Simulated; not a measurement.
# C5H12O (3-methyl-1-butanol): PBE/6-31G(d) (spherical functions)

What is the electronic atomisation energy of C5H12O (3-methyl-1-butanol) at PBE/6-31G* (spherical functions)? 

The calculation is run with an electronic-structure code.

37 further runs of the same task are left out: 37 set aside as unsound or not needed. Runs told in other sessions of the task aren't counted.

## Step 1: The molecule

C5H12O: 18 atoms, total charge 0, spin state singlet. As SMILES, `CC(C)CCO`. Geometry: relaxed at PBE0-D4/def2-TZVP. This is one conformer, not always the lowest.

Some bond lengths: C1–C2 1.521 Å, C2–C3 1.522 Å, C2–C4 1.526 Å, C4–C5 1.517 Å, C5–O6 1.414 Å, C1–H7 1.093 Å, C1–H8 1.095 Å, C1–H9 1.093 Å, C2–H10 1.096 Å, C3–H11 1.092 Å, C3–H12 1.095 Å, C3–H13 1.093 Å, C4–H14 1.098 Å, C4–H15 1.099 Å, C5–H16 1.099 Å, C5–H17 1.092 Å. Some angles: C1–C2–C3 110.7°, C1–C2–C4 110.2°, C3–C2–C4 112.1°, C2–C4–C5 115.2°, C4–C5–O6 113.3°, C1–C2–H10 108.3°, C3–C2–H10 107.9°, C4–C2–H10 107.5°, C2–C1–H7 111.3°, C2–C1–H8 110.8°.

## Step 2: A single-point energy at PBE/6-31G(d) (spherical functions)

run.yaml

```yaml
crystal:
  periodic: [false, false, false]
  atoms:
    - {symbol: C, position_ang: [0.665220, -0.849030, 1.713110]}
    - {symbol: C, position_ang: [-0.159960, -0.211150, 0.605360]}
    - {symbol: C, position_ang: [-1.164260, -1.205570, 0.041340]}
    - {symbol: C, position_ang: [0.757040, 0.354030, -0.476100]}
    - {symbol: C, position_ang: [0.059340, 1.144540, -1.566740]}
    - {symbol: O, position_ang: [-0.688330, 2.238480, -1.073170]}
    - {symbol: H, position_ang: [0.027370, -1.221630, 2.518620]}
    - {symbol: H, position_ang: [1.243040, -1.696480, 1.329490]}
    - {symbol: H, position_ang: [1.371520, -0.135960, 2.147090]}
    - {symbol: H, position_ang: [-0.720750, 0.628070, 1.032860]}
    - {symbol: H, position_ang: [-1.830010, -0.744920, -0.691010]}
    - {symbol: H, position_ang: [-0.651870, -2.042320, -0.445600]}
    - {symbol: H, position_ang: [-1.789310, -1.618890, 0.836790]}
    - {symbol: H, position_ang: [1.315110, -0.465990, -0.947290]}
    - {symbol: H, position_ang: [1.511280, 0.998100, -0.003580]}
    - {symbol: H, position_ang: [0.799640, 1.480310, -2.306060]}
    - {symbol: H, position_ang: [-0.658860, 0.517500, -2.099790]}
    - {symbol: H, position_ang: [-0.086200, 2.830890, -0.615330]}
basis:
  gaussian: {orbitals: 6-31G_st_-spherical.json}
hamiltonian: {xc: {name: PBE}}
accuracy: high
output: {orbitals: {seedname: orbitals}}
```

The basis set 6-31G* is read from a file made from the Basis Set Exchange's data (not shown).

The run is started by

```sh
$ dft run run.yaml --threads 1 --pin off --max-ram 3480MiB --events-out events.jsonl --progress --plain --runs-dir runs
```

The program printed:

```text
Warning: RAYON_NUM_THREADS=1 ignored (pool sized by the plan → 1); use --threads N
Functional definition: PBE
  name "PBE"
  parameter kappa = 0.804
  parameter beta = 0.06672455060314922
  exchange = pbe_x(kappa = kappa, mu = beta*pi^2/3)
  correlation = pbe_c(beta = beta)
2811 factors; integrals over basis functions are off by at most 4.3e-9 eV
mean field evaluation 1: about -7403.4024 eV, gradient 7.8e1 eV
mean field evaluation 2: about -7384.4797 eV, gradient 1.2e2 eV
mean field evaluation 4: about -7417.5832 eV, gradient 6.5e0 eV
mean field evaluation 8: about -7417.6476 eV, gradient 6.4e-2 eV
mean field evaluation 16: about -7417.6476 eV, gradient 7.5e-6 eV
mean field -7417.64758813 eV, -272.5935210016 hartree, gradient 3.7e-8 eV, S^2 0.000000; 0 other end points of the search recorded, 0 dependent functions left out
reference -7417.64759098 eV, -272.5935211064 hartree; 25, 25 occupied and 83, 83 virtual orbitals, 2811 factors
Total energy: -7417.64759098 eV, -272.5935211064 hartree
```

Run time: 14 s. Hardware: 1 thread of Arm Neoverse V1, shared host; peak memory 0.37 GiB.

## Step 3: The C atom

molecule.yaml

```yaml
basis:
  gaussian:
    orbitals: 6-31G_st_-spherical.json
crystal:
  periodic: [false, false, false]
  atoms:
    - {symbol: C, position_ang: [0.000000, 0.000000, 0.000000]}
magnetization:
  spin_polarized: true
  initial_magnetization: 2
accuracy: high
hamiltonian:
  xc: {name: PBE}
```

The basis set 6-31G* is read from a file made from the Basis Set Exchange's data (not shown).

The run is started by

```sh
$ dft run molecule.yaml --threads 1 --pin off --max-ram 3480MiB --events-out events.jsonl --progress --plain --runs-dir runs
```

The program printed:

```text
Warning: RAYON_NUM_THREADS=1 ignored (pool sized by the plan → 1); use --threads N
[... 6 set-up lines as earlier in the session ...]
96 factors; integrals over basis functions are off by at most 1.1e-9 eV
mean field evaluation 1: about -1027.9528 eV, gradient 4.6e0 eV
mean field evaluation 2: about -1028.0508 eV, gradient 2.1e0 eV
mean field evaluation 4: about -1028.0821 eV, gradient 2.5e-1 eV
mean field evaluation 8: about -1028.0821 eV, gradient 3.3e-5 eV
mean field evaluation 16: about -1028.0821 eV, gradient 5.4e-2 eV
mean field evaluation 32: about -1028.0821 eV, gradient 1.4e-8 eV
mean field -1028.08208419 eV, -37.7813197351 hartree, gradient 1.4e-8 eV, S^2 2.001489; 2 other end points of the search recorded, 0 dependent functions left out
reference -1028.08208551 eV, -37.7813197834 hartree; 4, 2 occupied and 10, 12 virtual orbitals, 96 factors
Total energy: -1028.08208551 eV, -37.7813197834 hartree
```

It took 0.5 s on 1 thread of Arm Neoverse V1, shared host.

## Step 4: The H atom at the same level

molecule.yaml

```yaml
crystal:
  periodic: [false, false, false]
  atoms:
    - {symbol: H, position_ang: [0.000000, 0.000000, 0.000000]}
basis:
  gaussian:
    orbitals: "6-31G*"
accuracy: high
magnetization:
  spin_polarized: true
  initial_magnetization: 1
hamiltonian:
  xc: pbe
```

Run the same way, it converges to -0.49743 Eh (log not shown).

## Step 5: The O atom at the same level

molecule.yaml

```yaml
crystal:
  periodic: [false, false, false]
  atoms:
    - {symbol: O, position_ang: [0.000000, 0.000000, 0.000000]}
basis:
  gaussian:
    orbitals: 6-31G_st_-spherical.json
total_charge: 0
magnetization:
  spin_polarized: true
  initial_magnetization: 2
hamiltonian:
  xc: pbe
accuracy: high
```

The basis set 6-31G* is read from a file made from the Basis Set Exchange's data (not shown).

Run the same way, it converges to -74.97241 Eh (log not shown).

## Step 6: What came out

At PBE/6-31G* (spherical functions):

| quantity | value |
| --- | --- |
| molecule: total energy | -272.59352 Eh |
| molecule: HOMO energy | -5.64 eV |
| molecule: LUMO energy | 1.33 eV |
| molecule: HOMO–LUMO gap | 6.97 eV |
| C atom: total energy | -37.78132 Eh |
| C atom: ⟨S²⟩ | 2.001 |
| H atom: total energy | -0.49743 Eh |
| H atom: ⟨S²⟩ | 0.750 |
| O atom: total energy | -74.97241 Eh |
| O atom: ⟨S²⟩ | 2.002 |
| electronic atomisation energy | 74.704 eV |

**Reading.** Taking the molecule apart into free atoms costs 74.70 eV (7208 kJ/mol), before zero-point energy and without spin-orbit coupling.
